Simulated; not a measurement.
# B3LYP/6-31G(d) (spherical functions) run of C2H7BO (SMILES CCBO)

What is the electronic atomisation energy of C2H7BO at B3LYP/6-31G* (spherical functions)? 

The results are computed with an electronic-structure code.

62 further runs of the same task are left out: 62 set aside as unsound or not needed.

### 1 The structure to begin with

The species is C2H7BO (11 atoms), meant as a singlet with charge 0. As SMILES, `CCBO`. Geometry: relaxed at PBE0-D4/def2-TZVP. This is one conformer, not always the lowest.

Bond lengths: C1–C2 1.528 Å, C2–B3 1.569 Å, B3–O4 1.355 Å, C1–H5 1.093 Å, C1–H6 1.092 Å, C1–H7 1.093 Å, C2–H8 1.098 Å, C2–H9 1.101 Å, B3–H10 1.202 Å, O4–H11 0.962 Å. Some angles: C1–C2–B3 114.3°, C2–B3–O4 123.5°, C1–C2–H8 110.4°, C1–C2–H9 108.7°, B3–C2–H8 111.8°, B3–C2–H9 105.8°, C2–C1–H5 111.4°, C2–C1–H6 111.9°, C2–C1–H7 111.0°, C2–B3–H10 121.4°.

### 2 The energy at B3LYP/6-31G(d) (spherical functions)

molecule.yaml

```yaml
crystal:
  periodic: [false, false, false]
  atoms:
    - {symbol: C, position_ang: [-0.556200, 1.314000, 0.194100]}
    - {symbol: C, position_ang: [-0.148100, -0.126400, 0.498700]}
    - {symbol: B, position_ang: [0.844200, -0.749700, -0.545000]}
    - {symbol: O, position_ang: [0.775200, -2.034600, -0.968200]}
    - {symbol: H, position_ang: [-1.123600, 1.378600, -0.737900]}
    - {symbol: H, position_ang: [-1.178100, 1.737200, 0.986300]}
    - {symbol: H, position_ang: [0.322300, 1.954000, 0.082400]}
    - {symbol: H, position_ang: [-1.037300, -0.754700, 0.640300]}
    - {symbol: H, position_ang: [0.380300, -0.147700, 1.464300]}
    - {symbol: H, position_ang: [1.748300, -0.108300, -1.010000]}
    - {symbol: H, position_ang: [0.038500, -2.519500, -0.584400]}
basis:
  gaussian:
    orbitals: 6-31G_st_-spherical.json
accuracy: high
hamiltonian:
  xc: {name: B3LYP}
output: {orbitals: {seedname: orbitals}}
```

The basis set 6-31G* is read from a file made from the Basis Set Exchange's data (not shown).

On the command line:

```bash
$ dft run molecule.yaml --threads 1 --pin off --max-ram 3480MiB --events-out events.jsonl --progress --plain --runs-dir runs
```

Standard output:

```text
Warning: RAYON_NUM_THREADS=1 ignored (pool sized by the plan → 1); use --threads N
Functional definition: B3LYP
  name "B3LYP"
  parameter a0 = 0.2
  parameter ax = 0.72
  parameter ac = 0.81
  exchange = (1 - a0 - ax)*slater_x + ax*b88_x + a0*exact_x
  correlation = (1 - ac)*vwn_rpa_c + ac*lyp_c
1742 factors; integrals over basis functions are off by at most 3.2e-9 eV
mean field evaluation 1: about -4905.2255 eV, gradient 6.0e1 eV
mean field evaluation 2: about -4899.6817 eV, gradient 8.0e1 eV
mean field evaluation 4: about -4912.8779 eV, gradient 2.8e0 eV
mean field evaluation 8: about -4912.8876 eV, gradient 1.0e-1 eV
mean field evaluation 16: about -4912.8876 eV, gradient 5.8e-6 eV
mean field -4912.88757869 eV, -180.5452884420 hartree, gradient 5.0e-8 eV, S^2 0.000000; 0 other end points of the search recorded, 0 dependent functions left out
reference -4912.88761375 eV, -180.5452897306 hartree; 16, 16 occupied and 54, 54 virtual orbitals, 1742 factors
Total energy: -4912.88761375 eV, -180.5452897306 hartree
```

Wall time 5.7 s (1 thread of Arm Neoverse V1, shared host); peak memory 0.21 GiB.

### 3 The B atom

job.yaml

```yaml
crystal:
  periodic: [false, false, false]
  atoms:
    - {symbol: B, position_ang: [0.000000, 0.000000, 0.000000]}
basis:
  gaussian:
    orbitals: 6-31G_st_-spherical.json
magnetization:
  spin_polarized: true
  initial_magnetization: 1
hamiltonian:
  xc: {name: B3LYP}
accuracy: high
```

The basis set 6-31G* is read from a file made from the Basis Set Exchange's data (not shown).

On the command line:

```bash
$ dft run job.yaml --threads 1 --pin off --max-ram 3480MiB --events-out events.jsonl --progress --plain --runs-dir runs
```

Standard output:

```text
Warning: RAYON_NUM_THREADS=1 ignored (pool sized by the plan → 1); use --threads N
[... 7 set-up lines as earlier in the session ...]
96 factors; integrals over basis functions are off by at most 1.6e-9 eV
mean field evaluation 1: about -670.8243 eV, gradient 2.4e0 eV
mean field evaluation 2: about -670.8673 eV, gradient 4.0e-1 eV
mean field evaluation 4: about -670.8638 eV, gradient 3.8e-1 eV
mean field evaluation 8: about -670.8650 eV, gradient 2.7e-4 eV
mean field evaluation 16: about -670.8650 eV, gradient 2.6e-7 eV
mean field -670.86501431 eV, -24.6538345473 hartree, gradient 5.6e-8 eV, S^2 0.751604; 0 other end points of the search recorded, 0 dependent functions left out
reference -670.86503643 eV, -24.6538353600 hartree; 3, 2 occupied and 11, 12 virtual orbitals, 96 factors
Total energy: -670.86503643 eV, -24.6538353600 hartree
```

Run time: 0.4 s. Hardware: 1 thread of Arm Neoverse V1, shared host.

### 4 The C atom, same level

job.yaml

```yaml
crystal:
  periodic: [false, false, false]
  atoms:
    - {symbol: C, position_ang: [0.000000, 0.000000, 0.000000]}
basis:
  gaussian:
    orbitals: 6-31G_st_-spherical.json
magnetization:
  spin_polarized: true
  initial_magnetization: 2
hamiltonian:
  xc: {name: B3LYP}
accuracy: high
```

The basis set 6-31G* is read from a file made from the Basis Set Exchange's data (not shown).

On the command line:

```bash
$ dft run job.yaml --threads 1 --pin off --max-ram 3480MiB --events-out events.jsonl --progress --plain --runs-dir runs
```

Standard output:

```text
Warning: RAYON_NUM_THREADS=1 ignored (pool sized by the plan → 1); use --threads N
[... 7 set-up lines as earlier in the session ...]
96 factors; integrals over basis functions are off by at most 1.1e-9 eV
mean field evaluation 1: about -1029.7320 eV, gradient 3.6e0 eV
mean field evaluation 2: about -1029.7994 eV, gradient 1.0e0 eV
mean field evaluation 4: about -1029.8062 eV, gradient 2.3e-1 eV
mean field evaluation 8: about -1029.8066 eV, gradient 6.7e-6 eV
mean field -1029.80656969 eV, -37.8446934081 hartree, gradient 9.8e-9 eV, S^2 2.001951; 0 other end points of the search recorded, 0 dependent functions left out
reference -1029.80658741 eV, -37.8446940593 hartree; 4, 2 occupied and 10, 12 virtual orbitals, 96 factors
Total energy: -1029.80658741 eV, -37.8446940593 hartree
```

Run time: 0.32 s. Hardware: 1 thread of Arm Neoverse V1, shared host.

### 5 The H atom at the same level

job.yaml

```yaml
crystal:
  periodic: [false, false, false]
  atoms:
    - {symbol: H, position_ang: [0.000000, 0.000000, 0.000000]}
basis:
  gaussian:
    orbitals: "6-31G*"
magnetization:
  spin_polarized: true
  initial_magnetization: 1
hamiltonian:
  xc: {name: B3LYP}
accuracy: high
```

Run the same way, it converges to -0.50027 Eh (log not shown).

### 6 The O atom at the same level

in.yaml

```yaml
crystal:
  periodic: [false, false, false]
  atoms:
    - {symbol: O, position_ang: [0.000000, 0.000000, 0.000000]}
basis:
  gaussian: {orbitals: 6-31G_st_-spherical.json}
magnetization: {spin_polarized: true, initial_magnetization: 2}
accuracy: high
hamiltonian: {xc: {name: B3LYP}}
```

The basis set 6-31G* is read from a file made from the Basis Set Exchange's data (not shown).

Run the same way, it converges to -75.05940 Eh (log not shown).

### 7 Summary of results

Level: B3LYP/6-31G* (spherical functions).

```
                     quantity          value
       molecule: total energy  -180.54529 Eh
        molecule: HOMO energy       -7.81 eV
        molecule: LUMO energy        0.44 eV
      molecule: HOMO–LUMO gap        8.25 eV
         B atom: total energy   -24.65384 Eh
                 B atom: ⟨S²⟩          0.752
         C atom: total energy   -37.84469 Eh
                 C atom: ⟨S²⟩          2.002
         H atom: total energy    -0.50027 Eh
                 H atom: ⟨S²⟩          0.750
         O atom: total energy   -75.05940 Eh
                 O atom: ⟨S²⟩          2.002
electronic atomisation energy      44.647 eV
```

What this shows: Taking the molecule apart into free atoms costs 44.65 eV (4308 kJ/mol), before zero-point energy and without spin-orbit coupling.
